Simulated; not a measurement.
# Si2P3: further runs on a relaxed guess, part 2 of 4

Aim: for this structure of Si2P3, compute bands, density of states and charges, tighten the relaxation, test it by its phonons and see how the gap depends on the functional.

DFT PBE, scalar-relativistic, plane waves, PAW. The steps go on from the part before.

## 5. Tight relaxation for the response runs, on the response runs' mesh and smearing

The input, input.yaml:

```yaml
crystal:
  lattice:
    - [1.7954439746, 1.0366000454, 17.4328084248]
    - [-1.7954439746, 1.0366000454, 17.4328084248]
    - [0.0, -2.0732001408, 17.4328084219]
  atoms:
    - { symbol: Si, position: [0.7238737783, 0.7238737783, 0.7238737783] }
    - { symbol: Si, position: [0.8770965317, 0.8770965317, 0.8770965317] }
    - { symbol: Si, position: [0.1229034683, 0.1229034683, 0.1229034683] }
    - { symbol: Si, position: [0.2761262217, 0.2761262217, 0.2761262217] }
    - { symbol: P, position: [0.3716560535, 0.3716560535, 0.3716560535] }
    - { symbol: P, position: [0.520464846, 0.520464846, 0.520464846] }
    - { symbol: P, position: [0.479535154, 0.479535154, 0.479535154] }
    - { symbol: P, position: [0.6283439465, 0.6283439465, 0.6283439465] }
    - { symbol: P, position: [0.7668802454, 0.7668802454, 0.7668802454] }
    - { symbol: P, position: [0.2331197546, 0.2331197546, 0.2331197546] }
basis:
  ecutwfc: 420
kpoints:
  mp_grid: { grid: [12, 12, 12] }
hamiltonian:
  xc: pbe
scf:
  occupations: { method: fermi_dirac, width: 0.15 }
output:
  forces: true
  stress: true
  eigenvalues: true
relax:
  adjacent_minimum: "off"
  f_tol: 0.001
  max_steps: 60
  cell: { stress_tol: 0.01 }
```

Started as:

```
dft run input.yaml --threads 4 --pin off --max-ram 8192MiB --backend cpu --events-out ev --progress --plain --runs-dir out
```

The program printed:

```text
Warning: RAYON_NUM_THREADS=4 ignored (pool sized by the plan → 4); use --threads N
basis.fft_grid_basis auto: the FFT boxes are laid along the combinations [[1, 0, -1], [0, 1, -1], [0, 0, 1]] of the cell's own vectors, 3.591, 3.591 and 17.556 Å long. The dense box has 25×25×120 points. Along the cell's own vectors, as sized, it would have 120×120×120, 23.04 times as many. Of the 12 symmetry operations that the crystal satisfies within crystal.symmetry.tolerance (time reversal apart; of a slab, those that keep its plane) the dense box along the cell's own vectors carries 12, and the one as laid loses 8 of those. basis.fft_grid_basis: typed keeps the cell's own vectors: state it where this run's energies or levels are differenced outside the engine with another run's, or held beside a run that keeps those vectors.
band count auto-derived: 34 (N_el = 46.0; filled up to band 23; 33 by the electrons, moments and atoms)
Engine: dft, x86_64-unknown-linux-gnu
Pseudopotentials: kind: paw
Pseudopotential: Si, paw, valence charge 4, recommended cutoff 420 eV (normal), Si.paw
Pseudopotential: P, paw, valence charge 5, recommended cutoff 420 eV (normal), P.paw
Functional definition: PBE
  parameter kappa = 0.804
  parameter beta = 0.06672455060314922
  exchange = pbe_x(kappa = kappa, mu = beta*pi^2/3)
  correlation = pbe_c(beta = beta)
Crystal: 10 atoms, lattice volume = 194.671 Å³
Basis set: ecut = 420 eV, 3731 PW (Γ), FFT grids on a1−a3, a2−a3, a3, exchange–correlation on 50×50×240 points (8 copies of the dense FFT grid, shifted against one another)
Bands: 34, of which v1, the nominal top of the filled ones, is band 23 counted from 1 (22 counted from 0)
Symmetry: 12 space group operations
Space group: R-3m (ITA 166), of the structure as read, at distance tolerance 5.8e-5 Å
k-points: 189 of 1728
Non-local potential: Si, projectors of the file, l = 0: 2, l = 1: 2, l = 2: 2
Non-local potential: P, projectors of the file, l = 0: 2, l = 1: 2, l = 2: 2
PAW form: soft (Blöchl's): semilocal exchange-correlation on the pseudo side does not see the compensation charge
PAW one-centre angular grid: Si, 110 points (default); XC on 64 Gauss nodes
PAW one-centre angular grid: P, 110 points (default); XC on 64 Gauss nodes
Initial density: superposition of atomic densities (neutral atoms: chi_scale 0, normalization atom), corrected by the library's trained network
Initial wavefunctions: pseudopotential atomic-orbital guess
Functional: x = pbe(κ = 0.804, μ = 0.2195149727645171), c = pbe(β = 0.06672455060314922)
SCF iter   1: F=—  HF=-7078.151496 eV  |F-HF|=—  |Δ(HF+E_count)|=         —  Δρ=2.19e-3  dr2=2.64e-2  ethr=1.77e-3  ⟨swp⟩=8.7  Hψ=40065  notcnv=0
preconditioner: auto → LDOS  [metal: Δε(μ)=0.019 eV  Ē_g=8.890 eV  σ=0.150 eV  W_gap=0.03  n_scr=34 (ndim 8)  ℏωp=18.1 eV  f_vac=0.029  D(μ)=1.81/eV (n_scr^D=6)  β→1.0]
SCF iter   2: F=—  HF=-7078.153347 eV  |F-HF|=—  |Δ(HF+E_count)|=   1.85e-3  Δρ=1.22e-3  dr2=1.52e-2  ethr=5.74e-5  ⟨swp⟩=2.3  Hψ=12137  notcnv=0
SCF iter   3: F=—  HF=-7078.150757 eV  |F-HF|=—  |Δ(HF+E_count)|=   2.59e-3  Δρ=3.08e-4  dr2=1.17e-3  ethr=3.31e-5  ⟨swp⟩=2.6  Hψ=10308  notcnv=0
SCF iter   4: F=—  HF=-7078.150670 eV  |F-HF|=—  |Δ(HF+E_count)|=   8.75e-5  Δρ=1.39e-4  dr2=1.81e-4  ethr=2.53e-6  ⟨swp⟩=2.2  Hψ=9118  notcnv=0
SCF iter   5: F=—  HF=-7078.150643 eV  |F-HF|=—  |Δ(HF+E_count)|=   2.69e-5  Δρ=3.21e-5  dr2=3.93e-6  ethr=3.93e-7  ⟨swp⟩=2.2  Hψ=8938  notcnv=0
SCF iter   6: F=—  HF=-7078.150655 eV  |F-HF|=—  |Δ(HF+E_count)|=   1.16e-5  Δρ=1.11e-5  dr2=3.71e-7  ethr=8.55e-9  ⟨swp⟩=2.4  Hψ=11517  notcnv=0
SCF iter   7: F=-7078.150655 eV  HF=-7078.150655 eV  |F-HF|=2.45e-8  |Δ(HF+E_count)|=   2.07e-7  Δρ=3.54e-6  dr2=2.73e-8  ethr=2.17e-10  ⟨swp⟩=10.3  Hψ=36054  notcnv=0
SCF 1 converged in 7 iterations: F = -7078.150655 eV  dr2 = 2.73e-8
relax step   1: F+E_penalty+E_count = -7078.15065491 eV  Δ(F+E_penalty+E_count) = +0.000e0 eV  max|allowed force component| = 3.373e-2 eV/Å  Δτ_max = 0.0000 Å  P = +0.020 GPa  Ω = 194.671 Å³  (7 SCF iters, dr2 threshold 1.00e-7 eV, accepted)
Crystal: 10 atoms, lattice volume = 194.712 Å³
Initial density: handed on by an earlier stage of this run
Initial wavefunctions: those handed on with the density
iter 1 solved again at ethr=8.59e-8 eV; its pass at ethr=3.10e-3 eV (dr2=3.95e-5 eV) is discarded
SCF iter   1: F=—  HF=-7078.150780 eV  |F-HF|=—  |Δ(HF+E_count)|=         —  Δρ=7.42e-5  dr2=4.06e-5  ethr=8.59e-8  ⟨swp⟩=3.5  Hψ=34145  notcnv=0
preconditioner: auto → LDOS  [metal: Δε(μ)=0.017 eV  Ē_g=8.894 eV  σ=0.150 eV  W_gap=0.03  n_scr=34 (ndim 8)  ℏωp=18.0 eV  f_vac=0.024  D(μ)=1.79/eV (n_scr^D=6)  β→1.0]
SCF iter   2: F=—  HF=-7078.150770 eV  |F-HF|=—  |Δ(HF+E_count)|=   1.00e-5  Δρ=6.60e-5  dr2=4.69e-5  ethr=8.59e-8  ⟨swp⟩=2.3  Hψ=9806  notcnv=0
SCF iter   3: F=—  HF=-7078.150763 eV  |F-HF|=—  |Δ(HF+E_count)|=   7.17e-6  Δρ=2.25e-5  dr2=7.39e-6  ethr=8.59e-8  ⟨swp⟩=2.0  Hψ=8823  notcnv=0
SCF iter   4: F=—  HF=-7078.150762 eV  |F-HF|=—  |Δ(HF+E_count)|=   1.22e-6  Δρ=4.38e-6  dr2=1.88e-7  ethr=1.61e-8  ⟨swp⟩=2.2  Hψ=9102  notcnv=0
SCF iter   5: F=-7078.150762 eV  HF=-7078.150762 eV  |F-HF|=6.64e-11  |Δ(HF+E_count)|=   3.44e-8  Δρ=9.35e-7  dr2=1.89e-9  ethr=1.55e-10  ⟨swp⟩=7.2  Hψ=29540  notcnv=0
SCF 2 converged in 5 iterations: F = -7078.150762 eV  dr2 = 1.89e-9
relax step   2: F+E_penalty+E_count = -7078.15076182 eV  Δ(F+E_penalty+E_count) = -1.069e-4 eV  max|allowed force component| = 2.014e-2 eV/Å  Δτ_max = 0.0012 Å  P = +0.003 GPa  Ω = 194.712 Å³  energy of the carried Pulay correction = -4.864e-6 eV  (5 SCF iters, dr2 threshold 7.11e-8 eV, accepted)
Crystal: 10 atoms, lattice volume = 194.652 Å³
iter 1 solved again at ethr=1.02e-7 eV; its pass at ethr=3.10e-3 eV (dr2=4.67e-5 eV) is discarded
SCF iter   1: F=—  HF=-7078.150808 eV  |F-HF|=—  |Δ(HF+E_count)|=         —  Δρ=1.56e-4  dr2=5.15e-5  ethr=1.02e-7  ⟨swp⟩=3.6  Hψ=37184  notcnv=0
preconditioner: auto → LDOS  [metal: Δε(μ)=0.017 eV  Ē_g=8.894 eV  σ=0.150 eV  W_gap=0.03  n_scr=34 (ndim 8)  ℏωp=18.1 eV  f_vac=0.024  D(μ)=1.79/eV (n_scr^D=6)  β→1.0]
SCF iter   2: F=—  HF=-7078.150795 eV  |F-HF|=—  |Δ(HF+E_count)|=   1.27e-5  Δρ=7.61e-5  dr2=6.41e-5  ethr=1.02e-7  ⟨swp⟩=2.1  Hψ=10538  notcnv=0
SCF iter   3: F=—  HF=-7078.150787 eV  |F-HF|=—  |Δ(HF+E_count)|=   8.71e-6  Δρ=3.99e-5  dr2=2.11e-5  ethr=1.02e-7  ⟨swp⟩=2.1  Hψ=9215  notcnv=0
SCF iter   4: F=—  HF=-7078.150802 eV  |F-HF|=—  |Δ(HF+E_count)|=   1.57e-5  Δρ=1.05e-5  dr2=9.22e-7  ethr=4.58e-8  ⟨swp⟩=2.0  Hψ=7642  notcnv=0
SCF iter   5: F=-7078.150802 eV  HF=-7078.150802 eV  |F-HF|=1.75e-8  |Δ(HF+E_count)|=   1.88e-7  Δρ=1.73e-6  dr2=2.17e-8  ethr=5.51e-11  ⟨swp⟩=6.8  Hψ=37681  notcnv=0
SCF 3 converged in 5 iterations: F = -7078.150802 eV  dr2 = 2.17e-8
relax step   3: F+E_penalty+E_count = -7078.15080207 eV  Δ(F+E_penalty+E_count) = -4.025e-5 eV  max|allowed force component| = 2.548e-3 eV/Å  Δτ_max = 0.0025 Å  P = -0.003 GPa  Ω = 194.652 Å³  energy of the carried Pulay correction = +2.356e-6 eV  (5 SCF iters, dr2 threshold 2.54e-8 eV, accepted)
Crystal: 10 atoms, lattice volume = 194.661 Å³
iter 1 solved again at ethr=4.14e-9 eV; its pass at ethr=3.10e-3 eV (dr2=1.91e-6 eV) is discarded
SCF iter   1: F=—  HF=-7078.150823 eV  |F-HF|=—  |Δ(HF+E_count)|=         —  Δρ=4.05e-5  dr2=2.30e-6  ethr=4.14e-9  ⟨swp⟩=3.1  Hψ=36532  notcnv=0
SCF iter   2: F=—  HF=-7078.150805 eV  |F-HF|=—  |Δ(HF+E_count)|=   1.82e-5  Δρ=1.15e-5  dr2=8.38e-7  ethr=4.14e-9  ⟨swp⟩=2.1  Hψ=10588  notcnv=0
SCF iter   3: F=—  HF=-7078.150805 eV  |F-HF|=—  |Δ(HF+E_count)|=   9.64e-8  Δρ=7.27e-6  dr2=6.28e-7  ethr=1.82e-9  ⟨swp⟩=2.1  Hψ=10217  notcnv=0
SCF iter   4: F=—  HF=-7078.150805 eV  |F-HF|=—  |Δ(HF+E_count)|=   9.76e-8  Δρ=2.58e-6  dr2=5.26e-8  ethr=1.36e-9  ⟨swp⟩=2.1  Hψ=7321  notcnv=0
SCF iter   5: F=—  HF=-7078.150805 eV  |F-HF|=—  |Δ(HF+E_count)|=   1.10e-8  Δρ=6.39e-7  dr2=4.89e-9  ethr=1.14e-10  ⟨swp⟩=2.6  Hψ=10289  notcnv=0
SCF iter   6: F=-7078.150805 eV  HF=-7078.150805 eV  |F-HF|=1.00e-10  |Δ(HF+E_count)|=  7.24e-10  Δρ=1.42e-7  dr2=1.42e-10  ethr=4.69e-12  ⟨swp⟩=6.1  Hψ=26438  notcnv=0
SCF 4 converged in 6 iterations: F = -7078.150805 eV  dr2 = 1.42e-10
relax step   4: F+E_penalty+E_count = -7078.15080470 eV  Δ(F+E_penalty+E_count) = -2.626e-6 eV  max|allowed force component| = 1.460e-3 eV/Å  Δτ_max = 0.0005 Å  P = +0.002 GPa  Ω = 194.661 Å³  energy of the carried Pulay correction = +1.178e-6 eV  (6 SCF iters, dr2 threshold 2.16e-9 eV, accepted)
Crystal: 10 atoms, lattice volume = 194.647 Å³
iter 1 solved again at ethr=4.84e-9 eV; its pass at ethr=3.10e-3 eV (dr2=2.23e-6 eV) is discarded
SCF iter   1: F=—  HF=-7078.150827 eV  |F-HF|=—  |Δ(HF+E_count)|=         —  Δρ=3.87e-5  dr2=2.51e-6  ethr=4.84e-9  ⟨swp⟩=3.6  Hψ=38027  notcnv=0
SCF iter   2: F=—  HF=-7078.150807 eV  |F-HF|=—  |Δ(HF+E_count)|=   1.96e-5  Δρ=1.13e-5  dr2=1.60e-6  ethr=4.84e-9  ⟨swp⟩=2.5  Hψ=10522  notcnv=0
SCF iter   3: F=—  HF=-7078.150807 eV  |F-HF|=—  |Δ(HF+E_count)|=   1.24e-7  Δρ=6.84e-6  dr2=6.98e-7  ethr=3.49e-9  ⟨swp⟩=2.2  Hψ=9316  notcnv=0
SCF iter   4: F=—  HF=-7078.150807 eV  |F-HF|=—  |Δ(HF+E_count)|=   9.47e-8  Δρ=2.21e-6  dr2=7.54e-8  ethr=1.52e-9  ⟨swp⟩=2.0  Hψ=7373  notcnv=0
SCF iter   5: F=—  HF=-7078.150807 eV  |F-HF|=—  |Δ(HF+E_count)|=   9.01e-9  Δρ=5.75e-7  dr2=4.10e-9  ethr=1.64e-10  ⟨swp⟩=2.0  Hψ=7885  notcnv=0
SCF iter   6: F=-7078.150807 eV  HF=-7078.150807 eV  |F-HF|=2.73e-11  |Δ(HF+E_count)|=  4.47e-10  Δρ=7.79e-8  dr2=3.77e-11  ethr=1.00e-12  ⟨swp⟩=5.6  Hψ=34680  notcnv=0
SCF 5 converged in 6 iterations: F = -7078.150807 eV  dr2 = 3.77e-11
relax step   5: F+E_penalty+E_count = -7078.15080690 eV  Δ(F+E_penalty+E_count) = -2.196e-6 eV  max|allowed force component| = 2.084e-4 eV/Å  Δτ_max = 0.0006 Å  P = +0.000 GPa  Ω = 194.647 Å³  energy of the carried Pulay correction = +2.886e-6 eV  (6 SCF iters, dr2 threshold 1.33e-10 eV, accepted)
Crystal: 10 atoms, lattice volume = 194.633 Å³
iter 1 solved again at ethr=3.00e-9 eV; its pass at ethr=3.10e-3 eV (dr2=1.38e-6 eV) is discarded
SCF iter   1: F=—  HF=-7078.150830 eV  |F-HF|=—  |Δ(HF+E_count)|=         —  Δρ=3.22e-5  dr2=1.58e-6  ethr=3.00e-9  ⟨swp⟩=3.2  Hψ=36632  notcnv=0
SCF iter   2: F=—  HF=-7078.150809 eV  |F-HF|=—  |Δ(HF+E_count)|=   2.08e-5  Δρ=9.69e-6  dr2=1.27e-6  ethr=3.00e-9  ⟨swp⟩=2.1  Hψ=10528  notcnv=0
SCF iter   3: F=—  HF=-7078.150809 eV  |F-HF|=—  |Δ(HF+E_count)|=   1.01e-7  Δρ=6.43e-6  dr2=5.83e-7  ethr=2.77e-9  ⟨swp⟩=2.0  Hψ=9045  notcnv=0
SCF iter   4: F=—  HF=-7078.150809 eV  |F-HF|=—  |Δ(HF+E_count)|=   8.04e-8  Δρ=2.18e-6  dr2=7.56e-8  ethr=1.27e-9  ⟨swp⟩=1.8  Hψ=7153  notcnv=0
SCF iter   5: F=—  HF=-7078.150809 eV  |F-HF|=—  |Δ(HF+E_count)|=   1.06e-8  Δρ=6.06e-7  dr2=4.64e-9  ethr=1.64e-10  ⟨swp⟩=1.9  Hψ=7605  notcnv=0
SCF iter   6: F=—  HF=-7078.150809 eV  |F-HF|=—  |Δ(HF+E_count)|=  6.26e-10  Δρ=6.41e-8  dr2=3.02e-11  ethr=1.01e-11  ⟨swp⟩=2.1  Hψ=9992  notcnv=0
SCF iter   7: F=-7078.150809 eV  HF=-7078.150809 eV  |F-HF|=0.00e0  |Δ(HF+E_count)|=  1.82e-12  Δρ=2.27e-8  dr2=9.53e-13  ethr=1.00e-12  ⟨swp⟩=8.2  Hψ=34983  notcnv=0
SCF 6 converged in 7 iterations: F = -7078.150809 eV  dr2 = 9.53e-13
relax step   6: F+E_penalty+E_count = -7078.15080870 eV  Δ(F+E_penalty+E_count) = -1.808e-6 eV  max|allowed force component| = 2.319e-4 eV/Å  Δτ_max = 0.0005 Å  P = -0.001 GPa  Ω = 194.633 Å³  energy of the carried Pulay correction = +4.569e-6 eV  (7 SCF iters, accepted)
Initial wavefunctions: pseudopotential atomic-orbital guess (no wavefunctions were taken with the density)
iter 1 solved again at ethr=5.71e-7 eV; its pass at ethr=3.10e-3 eV (dr2=2.62e-4 eV) is discarded
SCF iter   1: F=—  HF=-7078.150804 eV  |F-HF|=—  |Δ(HF+E_count)|=         —  Δρ=1.88e-6  dr2=7.15e-9  ethr=5.71e-7  ⟨swp⟩=3.8  Hψ=58154  notcnv=0
eigensolver tolerance schedule: the retry pair's looser diagonalisation over-reported the residual by 36729.54 of it (diagonalisation noise at an unbounded share of the residual, at the tolerance the schedule requests for it); recorded, not acted on — ethr = c·dr2/N_el stays at c = 1.0e-1
SCF iter   2: F=—  HF=-7078.150803 eV  |F-HF|=—  |Δ(HF+E_count)|=   3.96e-7  Δρ=2.19e-6  dr2=2.29e-8  ethr=1.55e-11  ⟨swp⟩=5.1  Hψ=20801  notcnv=0
SCF iter   3: F=—  HF=-7078.150803 eV  |F-HF|=—  |Δ(HF+E_count)|=   2.72e-9  Δρ=1.14e-6  dr2=1.97e-9  ethr=1.55e-11  ⟨swp⟩=2.3  Hψ=9397  notcnv=0
SCF iter   4: F=—  HF=-7078.150803 eV  |F-HF|=—  |Δ(HF+E_count)|=  2.55e-11  Δρ=8.16e-7  dr2=1.46e-9  ethr=4.28e-12  ⟨swp⟩=2.0  Hψ=8007  notcnv=0
SCF iter   5: F=—  HF=-7078.150803 eV  |F-HF|=—  |Δ(HF+E_count)|=  6.28e-11  Δρ=5.10e-7  dr2=5.32e-10  ethr=3.18e-12  ⟨swp⟩=1.1  Hψ=6438  notcnv=0
SCF iter   6: F=—  HF=-7078.150803 eV  |F-HF|=—  |Δ(HF+E_count)|=  3.64e-12  Δρ=1.22e-7  dr2=2.95e-11  ethr=1.16e-12  ⟨swp⟩=2.3  Hψ=8863  notcnv=0
SCF iter   7: F=—  HF=-7078.150803 eV  |F-HF|=—  |Δ(HF+E_count)|=  2.36e-11  Δρ=1.37e-7  dr2=3.91e-11  ethr=1.00e-12  ⟨swp⟩=1.1  Hψ=6481  notcnv=0
SCF iter   8: F=-7078.150803 eV  HF=-7078.150803 eV  |F-HF|=1.82e-12  |Δ(HF+E_count)|=  4.91e-11  Δρ=2.17e-8  dr2=1.05e-12  ethr=1.00e-12  ⟨swp⟩=10.1  Hψ=41981  notcnv=0
SCF 7 converged in 8 iterations: F = -7078.150803 eV  dr2 = 1.05e-12
relax step   7: F+E_penalty+E_count = -7078.15080326 eV  Δ(F+E_penalty+E_count) = +5.445e-6 eV  max|allowed force component| = 2.338e-4 eV/Å  Δτ_max = 0.0000 Å  P = -0.001 GPa  Ω = 194.633 Å³  stress off target by 7.24e-4 GPa  SCF on the basis re-selected at this cell (its energy is not comparable with the rows above)  (8 SCF iters)
basis re-selected at this cell: Δ(F+E_penalty+E_count) = +5.445e-6 eV, ΔP = -0.000 GPa vs the last step (what re-selecting the basis moved, of the pressure what is left beyond the Pulay correction that the steps carried, after the strain that the cell walked since its last selection, with what the two solves' SCF thresholds leave and, on support functions, any second-order correction that the steps lacked; it is no measure of the basis error at this ecutwfc). This SCF's stress stands 7.24e-4 GPa from its target on what of the cell is left free (relax.cell.stress_tol is 1.00e-2 GPa) and its largest allowed force component is 2.34e-4 eV/Å (relax.f_tol is 1.00e-3 eV/Å): within both
SCF converged after 8 iterations
Free energy (F): -7078.150803 eV
Harris-Foulkes:  -7078.150803 eV  (|F-HF|=1.82e-12)
Internal energy: -7078.016079 eV  (E = F + TS)
E sigma→0 (E₀):  -7078.083441 eV
Entropy (-TS):   -0.134725 eV (-13.472 meV/atom)
Fermi energy:    7.072559 eV
--- Per-component energies (eV) ---
  E_band       = 36.427671
  E_kinetic    = 590.278643
  E_local      = -1145.271603  (includes V_loc(G=0)·N_el)
  E_nonlocal   = 302.595567
  E_hartree    = 449.184344
  E_xc         = -592.031619
  E_vxc        = -554.860507  (∫ρ·V_xc dr)
  E_paw        = -5466.582766  (= ΣΔE_a)
  E_vpaw       = -54.683133  (= ΣTr[D̂ρ^β])
  E_aug_tail   = 0.000043  (compensation charges beyond the density's cutoff)
  E_ewald      = -1216.188688
  E_smearing   = -0.134725  (= −TS)
  E_closure    = 0.000000  (closes the sum)
  Σ components = -7078.150803   (vs F -7078.150803, Δ=0.00e0)
--- Forces (eV/Å), atoms counted from 1 ---
  atom   1  Si     0.00000000    -0.00000000     0.00002449
  atom   2  Si    -0.00000000    -0.00000000     0.00011755
  atom   3  Si     0.00000000     0.00000000    -0.00011755
  atom   4  Si    -0.00000000     0.00000000    -0.00002449
  atom   5  P     -0.00000000     0.00000000    -0.00006914
  atom   6  P     -0.00000000     0.00000000    -0.00010871
  atom   7  P      0.00000000    -0.00000000     0.00010871
  atom   8  P      0.00000000    -0.00000000     0.00006914
  atom   9  P     -0.00000000    -0.00000000     0.00023378
  atom  10  P      0.00000000     0.00000000    -0.00023378
  max |Σ_I F_I| component: 9.25e-18 eV/Å
--- Stress (GPa, compression-positive) ---
       -0.000507       0.000000       0.000000
        0.000000      -0.000507       0.000000
        0.000000       0.000000      -0.000724
  P = ⅓ Tr σ = -0.0006 GPa (-0.006 kbar)
--- Band table (eV; the first three rows and the last of 189) ---
  k-point 0: bands = ["-7.7764", "-7.2677", "-6.6479", "-6.3928", "-4.9952", "-3.3288", "-0.9518", "0.7557", "2.2104", "4.6041", "4.9346", "5.0203", "5.0203", "5.0330", "5.0330", "5.1357", "5.1357", "5.6903", "5.6903", "5.7897", "5.7897", "6.4074", "6.4074", "8.5897", "8.7046", "8.8406", "8.8423", "9.2692", "9.4062", "9.4062", "9.5097", "9.5097", "9.7863", "9.9249"]
  k-point 1: bands = ["-7.6884", "-7.1757", "-6.5614", "-6.3024", "-4.9328", "-3.2701", "-0.9148", "0.7840", "2.2316", "4.1271", "4.2906", "4.4467", "4.5771", "4.6349", "4.8119", "4.8782", "4.9772", "4.9918", "5.3223", "5.5313", "6.0054", "6.1650", "6.7672", "8.8498", "8.9434", "9.1542", "9.2580", "9.4934", "9.6334", "9.6406", "9.7787", "9.9523", "10.0958", "10.1919"]
  k-point 2: bands = ["-7.4278", "-6.9023", "-6.3060", "-6.0339", "-4.7550", "-3.1091", "-0.8345", "0.8040", "2.1564", "2.6780", "2.9749", "3.2779", "3.5653", "4.0470", "4.1850", "4.3209", "4.5974", "4.7907", "4.9315", "5.1261", "5.5143", "6.1690", "7.1210", "8.3126", "8.4498", "8.8787", "9.3862", "9.6334", "10.0966", "10.4196", "10.4591", "10.6518", "10.8424", "10.9906"]
  k-point 188: bands = ["-7.7758", "-7.2720", "-6.6204", "-6.4213", "-4.9848", "-3.3428", "-0.9025", "0.6169", "2.4700", "4.0151", "5.0214", "5.0214", "5.0319", "5.0319", "5.1354", "5.1354", "5.4530", "5.6935", "5.6935", "5.7863", "5.7863", "6.4079", "6.4079", "8.4342", "8.6817", "8.7917", "8.8495", "9.3039", "9.4172", "9.4172", "9.4949", "9.4949", "9.7775", "9.8102"]
--- Relaxed structure (6 steps of the walk, 6 accepted, 1 SCFs on fresh bases) ---
  F+E_penalty+E_count = -7078.15080326 eV   max|allowed force component| = 2.338e-4 eV/Å   (the final SCF, on the basis selected at the relaxed cell)
  cell:  # Å, volume = 194.6332 Å³
    - [1.7955978509104098, 1.036688886123779, 17.42641987982562]
    - [-1.7955978509104098, 1.036688886123779, 17.42641987982562]
    - [1.8046335211575612e-32, -2.0733778216145433, 17.4264198768888]
  atoms:
    - { symbol: Si, position: [0.723799029228064, 0.723799029228064, 0.723799029228064] }
    - { symbol: Si, position: [0.8771460314789068, 0.8771460314789068, 0.8771460314789067] }
    - { symbol: Si, position: [0.1228539685210932, 0.1228539685210932, 0.12285396852109319] }
    - { symbol: Si, position: [0.27620097077193584, 0.27620097077193584, 0.2762009707719358] }
    - { symbol: P, position: [0.37159605807426666, 0.37159605807426666, 0.3715960580742666] }
    - { symbol: P, position: [0.5204493667592363, 0.5204493667592363, 0.5204493667592361] }
    - { symbol: P, position: [0.47955063324076386, 0.47955063324076386, 0.4795506332407638] }
    - { symbol: P, position: [0.6284039419257331, 0.6284039419257331, 0.6284039419257332] }
    - { symbol: P, position: [0.7668668846806637, 0.7668668846806637, 0.7668668846806636] }
    - { symbol: P, position: [0.23313311531933661, 0.23313311531933661, 0.23313311531933656] }
```

Wall time 72 s (4 threads of Intel Xeon 6975P-C (Granite Rapids), shared host); peak memory 1.3 GiB.

Step by step:

| step | E - E(step 1) (eV/cell) | largest force component (eV/Å) | pressure (GPa) | volume (Å³) |
| --- | --- | --- | --- | --- |
| 1 | 0.0000 | 0.0337 | 0.02 | 194.67 |
| 2 | -0.0001 | 0.0201 | 0.00 | 194.71 |
| 3 | -0.0001 | 0.0025 | 0.00 | 194.65 |
| 4 | -0.0001 | 0.0015 | 0.00 | 194.66 |
| 5 | -0.0002 | 0.0002 | 0.00 | 194.65 |
| 6 | -0.0002 | 0.0002 | 0.00 | 194.63 |
| 7 | -0.0001 | 0.0002 | 0.00 | 194.63 |

Step 1 is the start. Step 7 repeats the geometry before it on a plane-wave basis chosen anew for that cell, so its energy need not be comparable with the rows above.

Lengths and angles in the start's conventional setting:

|  | before | after | change |
| --- | --- | --- | --- |
| a (Å) | 3.591 | 3.591 | 0.0 % |
| b (Å) | 3.591 | 3.591 | 0.0 % |
| c (Å) | 52.298 | 52.279 | 0.0 % |
| volume (Å³/atom) | 19.47 | 19.46 | 0.0 % |
| shortest distance (Å) | 2.141 | 2.138 | -0.1 % |
| space group (0.01 Å) | R-3m | R-3m | same |

Forces and stress were held to the start's 12 operations: a distortion of lower symmetry was not tested.

(Part 2 of 4 ends here.)
